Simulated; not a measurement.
# SrPrI: one candidate of a structure search

Aim: relax a trial structure of SrPrI and see where it ends.

Program: an electronic-structure code. Level of theory: DFT PBE, scalar-relativistic, plane waves, PAW; 4f electrons in the core of a trivalent norm-conserving potential. These are calculated values, not measurements.

1 further run of the same task is left out (it didn't finish).

## Step 1: The structure to begin with

It takes space group P4/mmm (No. 123, tetragonal). The conventional cell has a = 4.529 Å, b = 4.529 Å, c = 5.935 Å, α = 90.00°, β = 90.00°, γ = 90.00°. Sr (site symmetry 4/mmm) is surrounded by 2 Pr at 2.97 Å and 4 I at 3.20 Å. Around Pr (site symmetry 4/mmm) lie 2 Sr at 2.97 Å. I (site symmetry 4/mmm) has 4 Sr at 3.20 Å in its first shell of neighbours.

As a file:

```cif
data_structure
_symmetry_space_group_name_H-M 'P4/mmm'
_symmetry_Int_Tables_number 123
_cell_length_a 4.5290
_cell_length_b 4.5290
_cell_length_c 5.9348
_cell_angle_alpha 90.000
_cell_angle_beta 90.000
_cell_angle_gamma 90.000
_cell_volume 121.73
loop_
_atom_site_label
_atom_site_type_symbol
_atom_site_symmetry_multiplicity
_atom_site_Wyckoff_symbol
_atom_site_fract_x
_atom_site_fract_y
_atom_site_fract_z
_atom_site_occupancy
Sr1 Sr 1 c 0.50000 0.50000 0.00000 1
Pr1 Pr 1 d 0.50000 0.50000 0.50000 1
I1 I 1 a 0.00000 0.00000 0.00000 1
```

Recipe of the guess: random cell by space group and Wyckoff sites (P4/mmm, No. 123). The dimensions are guesses.

## Step 2: A first look at the guess

File input.yaml:

```yaml
crystal:
  lattice:
    - [4.52899552, 0.0, 0.0]
    - [0.0, 4.52899552, 0.0]
    - [0.0, 0.0, 5.93483866]
  atoms:
    - { symbol: Sr, position: [0.5, 0.5, 0.0] }
    - { symbol: Pr, position: [0.5, 0.5, 0.5] }
    - { symbol: I, position: [0.0, 0.0, 0.0] }
basis:
  ecutwfc: 660
kpoints:
  mp_grid: { grid: [4, 4, 4] }
hamiltonian:
  xc: pbe
  pseudopotentials:
    kind: paw
    paw: { Pr: "pseudopotentials/pbe/nc/lanthanide_3plus/Pr.nc.paw" }
scf:
  occupations: { method: gaussian, width: 0.1 }
  lower_state_search: "off"
output:
  forces: true
  stress: true
  eigenvalues: true
```

On the command line:

```bash
dft run input.yaml --threads 1 --pin off --max-ram 2560MiB --backend cpu --events-out ev --progress --plain --runs-dir out
```

The log of the run (excerpt; [...] marks lines left out):

```text
Warning: RAYON_NUM_THREADS=1 ignored (pool sized by the plan → 1); use --threads N
Pr: read from a norm-conserving record beside PAW files; such a site has no one-centre terms, and under a hybrid no exact exchange with its core (scaled_semilocal), whatever hamiltonian.pseudopotentials.frozen_core_exchange says
[...]
Pseudopotentials: kind: paw
Pseudopotential: Sr, paw, valence charge 10, recommended cutoff 420 eV (normal), Sr.paw
Pseudopotential: Pr, nc, valence charge 11, recommended cutoff 653.07327 eV (normal), <dir>
Pseudopotential: I, paw, valence charge 17, recommended cutoff 420 eV (normal), I.paw
Functional definition: PBE
[...]
Crystal: 3 atoms, lattice volume = 121.734 Å³
Basis set: ecut = 660 eV, 4717 PW (Γ), exchange–correlation on 80×80×100 points (8 copies of the dense FFT grid, shifted against one another)
Bands: 23, of which v1, the nominal top of the filled ones, is band 19 counted from 1 (18 counted from 0)
Symmetry: 16 space group operations
Space group: P4/mmm (ITA 123), of the structure as read, at distance tolerance 5.0e-5 Å
k-points: 18 of 64
[...]
SCF iter   1: F=—  HF=-12068.117622 eV  |F-HF|=—  |Δ(HF+E_count)|=         —  Δρ=9.58e-2  dr2=4.53e1  ethr=3.10e-3  ⟨swp⟩=8.6  Hψ=2522  notcnv=0
[...]
SCF iter  10: F=-12058.544253 eV  HF=-12058.544253 eV  |F-HF|=5.97e-9  |Δ(HF+E_count)|=   1.08e-7  Δρ=3.36e-6  dr2=2.34e-8  ethr=2.63e-10  ⟨swp⟩=9.6  Hψ=2513  notcnv=0
[...]
SCF converged after 10 iterations
Free energy (F): -12058.544253 eV
[...]
E sigma→0 (E₀):  -12058.530524 eV
Entropy (-TS):   -0.027458 eV (-9.153 meV/atom)
Fermi energy:    8.330752 eV
[...]
--- Forces (eV/Å), atoms counted from 1 ---
  atom   1  Sr    -0.00000000     0.00000000     0.00000000
  atom   2  Pr     0.00000000     0.00000000     0.00000000
  atom   3  I     -0.00000000     0.00000000     0.00000000
[...]
--- Stress (GPa, compression-positive) ---
       -0.844446       0.000000       0.000000
        0.000000      -0.844446       0.000000
        0.000000       0.000000       9.872963
  P = ⅓ Tr σ = 2.7280 GPa (27.280 kbar)
--- Band table (eV; the first three rows and the last of 18) ---
  k-point 0: bands = ["-38.3787", "-38.3673", "-38.3620", "-38.3573", "-38.3573", "-29.0765", "-27.6432", "-11.9172", "-10.9133", "-10.9133", "-9.7185", "-9.7185", "-9.0438", "-6.1118", "4.0953", "4.4440", "4.4440", "6.3585", "7.5259", "7.6334", "8.2394", "8.2394", "9.7319"]
[...]
```

Wall time 14 s (1 thread of Intel Xeon at 2.50GHz (Skylake/Cascade Lake), shared host); peak memory 0.45 GiB.

Read-out: pressure 2.7 GPa, largest force 0.00 eV/Å, gap on this mesh none (metal). A guess like this is first relaxed loosely on the coarse mesh.

## Step 3: A loose first relaxation

Changes to input.yaml since step 2:

```diff
@@ -25 +25,6 @@
   eigenvalues: true
+relax:
+  adjacent_minimum: "off"
+  f_tol: 0.04
+  max_steps: 70
+  cell: { stress_tol: 0.4 }
```

On the command line:

```bash
dft run input.yaml --threads 1 --pin off --max-ram 2560MiB --backend cpu --events-out ev --progress --plain --runs-dir out
```

The log of the run:

```text
Warning: RAYON_NUM_THREADS=1 ignored (pool sized by the plan → 1); use --threads N
Pr: read from a norm-conserving record beside PAW files; such a site has no one-centre terms, and under a hybrid no exact exchange with its core (scaled_semilocal), whatever hamiltonian.pseudopotentials.frozen_core_exchange says
Engine: dft, x86_64-unknown-linux-gnu
Pseudopotentials: kind: paw
Pseudopotential: Sr, paw, valence charge 10, recommended cutoff 420 eV (normal), Sr.paw
Pseudopotential: Pr, nc, valence charge 11, recommended cutoff 653.07327 eV (normal), <dir>
Pseudopotential: I, paw, valence charge 17, recommended cutoff 420 eV (normal), I.paw
Functional definition: PBE
  parameter kappa = 0.804
  parameter beta = 0.06672455060314922
  exchange = pbe_x(kappa = kappa, mu = beta*pi^2/3)
  correlation = pbe_c(beta = beta)
Crystal: 3 atoms, lattice volume = 121.734 Å³
Basis set: ecut = 660 eV, 4717 PW (Γ), exchange–correlation on 80×80×100 points (8 copies of the dense FFT grid, shifted against one another)
Bands: 23, of which v1, the nominal top of the filled ones, is band 19 counted from 1 (18 counted from 0)
Symmetry: 16 space group operations
Space group: P4/mmm (ITA 123), of the structure as read, at distance tolerance 5.0e-5 Å
k-points: 18 of 64
Non-local potential: Sr, projectors of the file, l = 0: 3, l = 1: 2, l = 2: 2
Non-local potential: Pr, projectors of the file, l = 0: 2, l = 1: 2, l = 2: 2, l = 3: 1
Non-local potential: I, projectors of the file, l = 0: 2, l = 1: 2, l = 2: 2, l = 3: 2
PAW form: soft (Blöchl's): semilocal exchange-correlation on the pseudo side does not see the compensation charge
PAW one-centre angular grid: Sr, 110 points (default); XC on 64 Gauss nodes
PAW one-centre angular grid: I, 590 points (default); XC on 64 Gauss nodes
Initial density: superposition of atomic densities (chi_scale 0.1, normalization cell, long waves kept (reshape's long-wave potential 0.01 eV rms))
Initial wavefunctions: pseudopotential atomic-orbital guess
Functional: x = pbe(κ = 0.804, μ = 0.2195149727645171), c = pbe(β = 0.06672455060314922)
SCF iter   1: F=—  HF=-12068.117622 eV  |F-HF|=—  |Δ(HF+E_count)|=         —  Δρ=9.58e-2  dr2=4.53e1  ethr=3.10e-3  ⟨swp⟩=8.6  Hψ=2522  notcnv=0
preconditioner: auto → Kerker (q_TF=auto, 2.247 Å⁻¹)  [metal: Δε(μ)=0.009 eV  Ē_g=3.622 eV  σ=0.100 eV  W_gap=0.05  n_scr=28 (ndim 8)  ℏωp=11.7 eV  f_vac=0.000  D(μ)=5.40/eV (n_scr^D=40)]
SCF iter   2: F=—  HF=-12060.245210 eV  |F-HF|=—  |Δ(HF+E_count)|=    7.87e0  Δρ=3.84e-2  dr2=6.73e0  ethr=3.10e-3  ⟨swp⟩=4.6  Hψ=1203  notcnv=0  defer=2
SCF iter   3: F=—  HF=-12058.654816 eV  |F-HF|=—  |Δ(HF+E_count)|=    1.59e0  Δρ=1.33e-2  dr2=5.99e-1  ethr=3.10e-3  ⟨swp⟩=3.8  Hψ=931  notcnv=0  defer=3
SCF iter   4: F=—  HF=-12058.576723 eV  |F-HF|=—  |Δ(HF+E_count)|=   7.81e-2  Δρ=8.25e-3  dr2=2.38e-1  ethr=1.58e-3  ⟨swp⟩=2.4  Hψ=611  notcnv=0
SCF iter   5: F=—  HF=-12058.544239 eV  |F-HF|=—  |Δ(HF+E_count)|=   3.25e-2  Δρ=2.12e-3  dr2=1.20e-2  ethr=6.25e-4  ⟨swp⟩=3.2  Hψ=627  notcnv=0
SCF iter   6: F=—  HF=-12058.544254 eV  |F-HF|=—  |Δ(HF+E_count)|=   1.51e-5  Δρ=4.51e-4  dr2=4.66e-4  ethr=3.15e-5  ⟨swp⟩=2.2  Hψ=739  notcnv=0
SCF iter   7: F=—  HF=-12058.544345 eV  |F-HF|=—  |Δ(HF+E_count)|=   9.19e-5  Δρ=1.44e-4  dr2=6.23e-5  ethr=1.23e-6  ⟨swp⟩=2.0  Hψ=659  notcnv=0
SCF iter   8: F=—  HF=-12058.544252 eV  |F-HF|=—  |Δ(HF+E_count)|=   9.31e-5  Δρ=3.32e-5  dr2=2.86e-6  ethr=1.64e-7  ⟨swp⟩=2.1  Hψ=540  notcnv=0
SCF iter   9: F=—  HF=-12058.544253 eV  |F-HF|=—  |Δ(HF+E_count)|=   9.82e-7  Δρ=1.11e-5  dr2=1.93e-7  ethr=7.52e-9  ⟨swp⟩=2.4  Hψ=653  notcnv=0
SCF iter  10: F=-12058.544253 eV  HF=-12058.544253 eV  |F-HF|=5.96e-9  |Δ(HF+E_count)|=   1.08e-7  Δρ=3.36e-6  dr2=2.34e-8  ethr=2.63e-10  ⟨swp⟩=9.5  Hψ=2510  notcnv=0
SCF 1 converged in 10 iterations: F = -12058.544253 eV  dr2 = 2.34e-8
relax step   1: F+E_penalty+E_count = -12058.54425345 eV  Δ(F+E_penalty+E_count) = +0.000e0 eV  max|allowed force component| = 1.959e-29 eV/Å  Δτ_max = 0.0000 Å  P = +2.728 GPa  Ω = 121.734 Å³  (10 SCF iters, dr2 threshold 1.00e-7 eV, accepted)
Crystal: 3 atoms, lattice volume = 126.397 Å³
Basis set: ecut = 660 eV, 4847 PW (Γ), exchange–correlation on 80×80×100 points (8 copies of the dense FFT grid, shifted against one another)
Initial density: handed on by an earlier stage of this run
Initial wavefunctions: those handed on with the density
iter 1 solved again at ethr=2.06e-4 eV; its pass at ethr=3.10e-3 eV (dr2=7.84e-2 eV) is discarded
SCF iter   1: F=—  HF=-12058.916400 eV  |F-HF|=—  |Δ(HF+E_count)|=         —  Δρ=4.92e-3  dr2=7.97e-2  ethr=2.06e-4  ⟨swp⟩=2.0  Hψ=2844  notcnv=0
preconditioner: auto → Kerker (q_TF=auto, 2.233 Å⁻¹)  [metal: Δε(μ)=0.068 eV  Ē_g=3.920 eV  σ=0.100 eV  W_gap=0.35  n_scr=28 (ndim 8)  ℏωp=10.4 eV  f_vac=0.003  D(μ)=4.05/eV (n_scr^D=28)]
SCF iter   2: F=—  HF=-12058.902356 eV  |F-HF|=—  |Δ(HF+E_count)|=   1.40e-2  Δρ=2.73e-3  dr2=2.27e-2  ethr=2.06e-4  ⟨swp⟩=1.1  Hψ=416  notcnv=0
SCF iter   3: F=—  HF=-12058.897568 eV  |F-HF|=—  |Δ(HF+E_count)|=   4.79e-3  Δρ=8.02e-4  dr2=1.06e-3  ethr=5.97e-5  ⟨swp⟩=2.0  Hψ=506  notcnv=0
SCF iter   4: F=—  HF=-12058.897691 eV  |F-HF|=—  |Δ(HF+E_count)|=   1.23e-4  Δρ=1.98e-4  dr2=8.85e-5  ethr=2.80e-6  ⟨swp⟩=2.1  Hψ=579  notcnv=0
SCF iter   5: F=—  HF=-12058.897618 eV  |F-HF|=—  |Δ(HF+E_count)|=   7.36e-5  Δρ=7.29e-5  dr2=1.45e-5  ethr=2.33e-7  ⟨swp⟩=2.6  Hψ=766  notcnv=0
SCF iter   6: F=—  HF=-12058.897623 eV  |F-HF|=—  |Δ(HF+E_count)|=   5.30e-6  Δρ=2.87e-5  dr2=3.20e-6  ethr=3.81e-8  ⟨swp⟩=2.3  Hψ=652  notcnv=0
SCF iter   7: F=—  HF=-12058.897624 eV  |F-HF|=—  |Δ(HF+E_count)|=   9.44e-7  Δρ=1.15e-5  dr2=3.89e-7  ethr=8.41e-9  ⟨swp⟩=2.0  Hψ=523  notcnv=0
SCF iter   8: F=-12058.897624 eV  HF=-12058.897624 eV  |F-HF|=7.58e-9  |Δ(HF+E_count)|=   1.28e-7  Δρ=3.65e-6  dr2=2.99e-8  ethr=7.89e-10  ⟨swp⟩=7.1  Hψ=1902  notcnv=0
SCF 2 converged in 8 iterations: F = -12058.897624 eV  dr2 = 2.99e-8
relax step   2: F+E_penalty+E_count = -12058.89762416 eV  Δ(F+E_penalty+E_count) = -3.534e-1 eV  max|allowed force component| = 3.287e-30 eV/Å  Δτ_max = 0.0000 Å  P = +2.449 GPa  Ω = 126.397 Å³  energy of the carried Pulay correction = -3.085e-5 eV  (8 SCF iters, dr2 threshold 3.00e-7 eV, accepted)
Crystal: 3 atoms, lattice volume = 131.758 Å³
Basis set: ecut = 660 eV, 5111 PW (Γ), exchange–correlation on 80×80×100 points (8 copies of the dense FFT grid, shifted against one another)
iter 1 solved again at ethr=2.99e-4 eV; its pass at ethr=3.10e-3 eV (dr2=1.14e-1 eV) is discarded
SCF iter   1: F=—  HF=-12059.170096 eV  |F-HF|=—  |Δ(HF+E_count)|=         —  Δρ=5.32e-3  dr2=1.13e-1  ethr=2.99e-4  ⟨swp⟩=1.5  Hψ=2840  notcnv=0
preconditioner: auto → Kerker (q_TF=auto, 2.218 Å⁻¹)  [metal: Δε(μ)=0.017 eV  Ē_g=3.901 eV  σ=0.100 eV  W_gap=0.09  n_scr=28 (ndim 8)  ℏωp=10.2 eV  f_vac=0.002  D(μ)=5.43/eV (n_scr^D=36)]
SCF iter   2: F=—  HF=-12059.149480 eV  |F-HF|=—  |Δ(HF+E_count)|=   2.06e-2  Δρ=2.72e-3  dr2=3.30e-2  ethr=2.97e-4  ⟨swp⟩=1.1  Hψ=416  notcnv=0
SCF iter   3: F=—  HF=-12059.141132 eV  |F-HF|=—  |Δ(HF+E_count)|=   8.35e-3  Δρ=7.25e-4  dr2=1.12e-3  ethr=8.68e-5  ⟨swp⟩=2.0  Hψ=523  notcnv=0
SCF iter   4: F=—  HF=-12059.141191 eV  |F-HF|=—  |Δ(HF+E_count)|=   5.95e-5  Δρ=2.29e-4  dr2=1.58e-4  ethr=2.94e-6  ⟨swp⟩=2.1  Hψ=676  notcnv=0
SCF iter   5: F=—  HF=-12059.141112 eV  |F-HF|=—  |Δ(HF+E_count)|=   7.88e-5  Δρ=8.41e-5  dr2=2.13e-5  ethr=4.17e-7  ⟨swp⟩=2.0  Hψ=755  notcnv=0
SCF iter   6: F=—  HF=-12059.141121 eV  |F-HF|=—  |Δ(HF+E_count)|=   8.51e-6  Δρ=3.41e-5  dr2=4.61e-6  ethr=5.62e-8  ⟨swp⟩=2.0  Hψ=761  notcnv=0
SCF iter   7: F=—  HF=-12059.141122 eV  |F-HF|=—  |Δ(HF+E_count)|=   1.38e-6  Δρ=1.17e-5  dr2=4.46e-7  ethr=1.21e-8  ⟨swp⟩=2.0  Hψ=527  notcnv=0
SCF iter   8: F=-12059.141122 eV  HF=-12059.141122 eV  |F-HF|=3.18e-10  |Δ(HF+E_count)|=   1.48e-7  Δρ=3.31e-6  dr2=3.81e-8  ethr=7.89e-10  ⟨swp⟩=7.5  Hψ=1999  notcnv=0
SCF 3 converged in 8 iterations: F = -12059.141122 eV  dr2 = 3.81e-8
relax step   3: F+E_penalty+E_count = -12059.14112226 eV  Δ(F+E_penalty+E_count) = -2.435e-1 eV  max|allowed force component| = 2.104e-29 eV/Å  Δτ_max = 0.0000 Å  P = +1.860 GPa  Ω = 131.758 Å³  energy of the carried Pulay correction = -6.500e-5 eV  (8 SCF iters, dr2 threshold 3.00e-7 eV, accepted)
[... 13 lines left out ...]
relax step   4: F+E_penalty+E_count = -12059.30417277 eV  Δ(F+E_penalty+E_count) = -1.631e-1 eV  max|allowed force component| = 9.729e-30 eV/Å  Δτ_max = 0.0000 Å  P = +1.179 GPa  Ω = 138.514 Å³  energy of the carried Pulay correction = -1.062e-4 eV  (8 SCF iters, dr2 threshold 3.00e-7 eV, accepted)
[... 13 lines left out ...]
relax step   5: F+E_penalty+E_count = -12059.40776806 eV  Δ(F+E_penalty+E_count) = -1.036e-1 eV  max|allowed force component| = 7.691e-30 eV/Å  Δτ_max = 0.0000 Å  P = +0.557 GPa  Ω = 145.711 Å³  energy of the carried Pulay correction = -1.478e-4 eV  (8 SCF iters, dr2 threshold 3.00e-7 eV, accepted)
[... 13 lines left out ...]
relax step   6: F+E_penalty+E_count = -12059.46116484 eV  Δ(F+E_penalty+E_count) = -5.340e-2 eV  max|allowed force component| = 3.221e-30 eV/Å  Δτ_max = 0.0000 Å  P = +0.135 GPa  Ω = 151.091 Å³  energy of the carried Pulay correction = -1.772e-4 eV  (8 SCF iters, dr2 threshold 3.00e-7 eV, accepted)
[... 12 lines left out ...]
relax step   7: F+E_penalty+E_count = -12059.47003225 eV  Δ(F+E_penalty+E_count) = -8.867e-3 eV  max|allowed force component| = 6.916e-29 eV/Å  Δτ_max = 0.0000 Å  P = -0.022 GPa  Ω = 153.511 Å³  energy of the carried Pulay correction = -1.899e-4 eV  (7 SCF iters, dr2 threshold 3.00e-7 eV, accepted)
[... 11 lines left out ...]
relax step   8: F+E_penalty+E_count = -12059.49819031 eV  Δ(F+E_penalty+E_count) = -2.816e-2 eV  max|allowed force component| = 4.628e-29 eV/Å  Δτ_max = 0.0000 Å  P = +0.202 GPa  Ω = 153.511 Å³  stress off target by 5.76e-1 GPa  SCF on the basis re-selected at this cell (its energy is not comparable with the rows above)  (6 SCF iters)
[... 13 lines left out ...]
relax step   9: F+E_penalty+E_count = -12059.50436854 eV  Δ(F+E_penalty+E_count) = -6.178e-3 eV  max|allowed force component| = 1.980e-28 eV/Å  Δτ_max = 0.0000 Å  P = +0.086 GPa  Ω = 155.819 Å³  energy of the carried Pulay correction = -1.403e-5 eV  (7 SCF iters, dr2 threshold 3.00e-7 eV, accepted)
Basis set: ecut = 660 eV, 6005 PW (Γ), exchange–correlation on 80×80×144 points (8 copies of the dense FFT grid, shifted against one another)
iter 1 solved again at ethr=5.07e-7 eV; its pass at ethr=3.10e-3 eV (dr2=1.93e-4 eV) is discarded
SCF iter   1: F=—  HF=-12059.504332 eV  |F-HF|=—  |Δ(HF+E_count)|=         —  Δρ=3.16e-5  dr2=7.06e-8  ethr=5.07e-7  ⟨swp⟩=4.2  Hψ=3700  notcnv=0
eigensolver tolerance schedule: the retry pair's looser diagonalisation over-reported the residual by 2730.49 of it (diagonalisation noise at 0.81 of the residual, at the tolerance the schedule requests for it); recorded, not acted on — ethr = c·dr2/N_el stays at c = 1.0e-1
preconditioner: auto → Kerker (q_TF=auto, 2.157 Å⁻¹)  [metal: Δε(μ)=0.014 eV  Ē_g=3.794 eV  σ=0.100 eV  W_gap=0.08  n_scr=36 (ndim 8)  ℏωp=9.4 eV  f_vac=0.000  D(μ)=8.05/eV (n_scr^D=66)]
SCF iter   2: F=—  HF=-12059.504365 eV  |F-HF|=—  |Δ(HF+E_count)|=   3.33e-5  Δρ=1.60e-5  dr2=3.15e-8  ethr=1.86e-10  ⟨swp⟩=3.8  Hψ=1179  notcnv=0
SCF iter   3: F=—  HF=-12059.504379 eV  |F-HF|=—  |Δ(HF+E_count)|=   1.42e-5  Δρ=1.68e-6  dr2=1.14e-8  ethr=8.29e-11  ⟨swp⟩=2.6  Hψ=741  notcnv=0
SCF iter   4: F=—  HF=-12059.504379 eV  |F-HF|=—  |Δ(HF+E_count)|=   2.38e-7  Δρ=2.34e-6  dr2=3.44e-9  ethr=2.99e-11  ⟨swp⟩=1.3  Hψ=459  notcnv=0
SCF iter   5: F=-12059.504379 eV  HF=-12059.504379 eV  |F-HF|=4.08e-9  |Δ(HF+E_count)|=   2.60e-7  Δρ=3.12e-7  dr2=1.11e-10  ethr=5.05e-12  ⟨swp⟩=6.9  Hψ=2000  notcnv=0
SCF 10 converged in 5 iterations: F = -12059.504379 eV  dr2 = 1.11e-10
relax step  10: F+E_penalty+E_count = -12059.50437921 eV  Δ(F+E_penalty+E_count) = -1.067e-5 eV  max|allowed force component| = 2.190e-28 eV/Å  Δτ_max = 0.0000 Å  P = +0.086 GPa  Ω = 155.819 Å³  stress off target by 1.86e-1 GPa  SCF on the basis re-selected at this cell (its energy is not comparable with the rows above)  (5 SCF iters)
basis re-selected at this cell: Δ(F+E_penalty+E_count) = -1.067e-5 eV, ΔP = -0.000 GPa vs the last step (what re-selecting the basis moved, of the pressure what is left beyond the Pulay correction that the steps carried, after the strain that the cell walked since its last selection, with what the two solves' SCF thresholds leave and, on support functions, any second-order correction that the steps lacked; it is no measure of the basis error at this ecutwfc). The dense FFT grid was sized anew with the basis: this SCF ran on 40×40×72 points, the steps before it on 40×40×64, so part of this shift can come from that change (see relax.cell in the input reference). This SCF's stress stands 1.86e-1 GPa from its target on what of the cell is left free (relax.cell.stress_tol is 4.00e-1 GPa) and its largest allowed force component is 2.19e-28 eV/Å (relax.f_tol is 4.00e-2 eV/Å): within both
SCF converged after 5 iterations
Free energy (F): -12059.504379 eV
Harris-Foulkes:  -12059.504379 eV  (|F-HF|=4.08e-9)
Internal energy: -12059.464130 eV  (E = F + TS)
E sigma→0 (E₀):  -12059.484255 eV
Entropy (-TS):   -0.040249 eV (-13.416 meV/atom)
Fermi energy:    6.186593 eV
--- Per-component energies (eV) ---
  E_band       = -672.870073
  E_kinetic    = 663.310706
  E_local      = -4150.955982  (includes V_loc(G=0)·N_el)
  E_nonlocal   = 173.509495
  E_hartree    = 1779.325950
  E_xc         = -530.796683
  E_vxc        = -459.841457  (∫ρ·V_xc dr)
  E_paw        = -7511.145444  (= ΣΔE_a)
  E_vpaw       = -457.545025  (= ΣTr[D̂ρ^β])
  E_aug_tail   = -0.000024  (compensation charges beyond the density's cutoff)
  E_ewald      = -2482.712147
  E_smearing   = -0.040249  (= −TS)
  E_closure    = 0.000000  (closes the sum)
  Σ components = -12059.504379   (vs F -12059.504379, Δ=0.00e0)
--- Forces (eV/Å), atoms counted from 1 ---
  atom   1  Sr     0.00000000     0.00000000    -0.00000000
  atom   2  Pr    -0.00000000     0.00000000     0.00000000
  atom   3  I      0.00000000     0.00000000     0.00000000
  max |Σ_I F_I| component: 2.76e-28 eV/Å
--- Stress (GPa, compression-positive) ---
        0.035595       0.000000      -0.000000
        0.000000       0.035595       0.000000
       -0.000000       0.000000       0.185680
  P = ⅓ Tr σ = 0.0856 GPa (0.856 kbar)
--- Band table (eV; the first three rows and the last of 18) ---
  k-point 0: bands = ["-40.6937", "-40.6811", "-40.6515", "-40.6515", "-40.6462", "-31.6788", "-30.4149", "-13.5059", "-13.5059", "-13.5003", "-12.5053", "-12.5053", "-12.3669", "-8.5095", "1.7076", "2.0419", "2.0419", "3.7880", "5.6385", "5.6853", "6.3691", "7.1902", "7.1902"]
  k-point 1: bands = ["-40.6937", "-40.6811", "-40.6515", "-40.6515", "-40.6462", "-31.6788", "-30.4149", "-13.5058", "-13.5058", "-13.4897", "-12.5055", "-12.5055", "-12.3809", "-8.5089", "1.6234", "2.0405", "2.0405", "4.1659", "5.7083", "5.7690", "6.2478", "7.2575", "7.3672"]
  k-point 2: bands = ["-40.6937", "-40.6811", "-40.6515", "-40.6515", "-40.6462", "-31.6788", "-30.4150", "-13.5057", "-13.5057", "-13.4790", "-12.5057", "-12.5057", "-12.3950", "-8.5084", "1.5516", "2.0391", "2.0391", "4.6972", "5.7251", "5.9880", "5.9927", "6.5678", "7.6482"]
  k-point 17: bands = ["-40.6940", "-40.6807", "-40.6516", "-40.6516", "-40.6460", "-31.6727", "-30.4081", "-13.5749", "-13.5749", "-13.4645", "-12.5858", "-12.5858", "-12.3799", "-8.3303", "1.2000", "1.2000", "2.1380", "6.0437", "6.5621", "6.5621", "6.6328", "6.6328", "6.6470"]
--- Relaxed structure (8 steps of the walk, 8 accepted, 2 SCFs on fresh bases) ---
  F+E_penalty+E_count = -12059.50437921 eV   max|allowed force component| = 2.190e-28 eV/Å   (the final SCF, on the basis selected at the relaxed cell)
  cell:  # Å, volume = 155.8186 Å³
    - [4.498720450816422, 4.399920393427132e-34, 0.0]
    - [2.639952236056279e-34, 4.498720450816422, 0.0]
    - [0.0, 0.0, 7.699121751695498]
  atoms:
    - { symbol: Sr, position: [0.5, 0.5, 0.0] }
    - { symbol: Pr, position: [0.5, 0.5, 0.5000000000000001] }
    - { symbol: I, position: [1.420249823453029e-35, -1.155856337800467e-36, 0.0] }
```

It took 2.6 min on 1 thread of Intel Xeon at 2.50GHz (Skylake/Cascade Lake), shared host; peak memory 0.52 GiB.

Step by step:

```csv
step,E - E(step 1) (eV/cell),largest force component (eV/Å),pressure (GPa),volume (Å³)
1,0.0000,0.0000,2.73,121.73
2,-0.3534,0.0000,2.45,126.40
3,-0.5969,0.0000,1.86,131.76
4,-0.7599,0.0000,1.18,138.51
5,-0.8635,0.0000,0.56,145.71
6,-0.9169,0.0000,0.13,151.09
7,-0.9258,0.0000,-0.02,153.51
8,-0.9539,0.0000,0.20,153.51
9,-0.9601,0.0000,0.09,155.82
10,-0.9601,0.0000,0.09,155.82
```

Step 1 is the start. Steps 8, 10 each repeat the geometry before them on a plane-wave basis chosen anew, so the energy can jump there without any move.

|  | before | after | change |
| --- | --- | --- | --- |
| a (Å) | 4.529 | 4.499 | -0.7 % |
| b (Å) | 4.529 | 4.499 | -0.7 % |
| c (Å) | 5.935 | 7.699 | +29.7 % |
| volume (Å³/atom) | 40.58 | 51.94 | +28.0 % |
| shortest distance (Å) | 2.967 | 3.181 | +7.2 % |
| space group (0.01 Å) | P4/mmm | P4/mmm | same |

Forces and stress were held to the start's 16 operations: a distortion of lower symmetry was not tested.

(Part 1 of 2 ends here.)
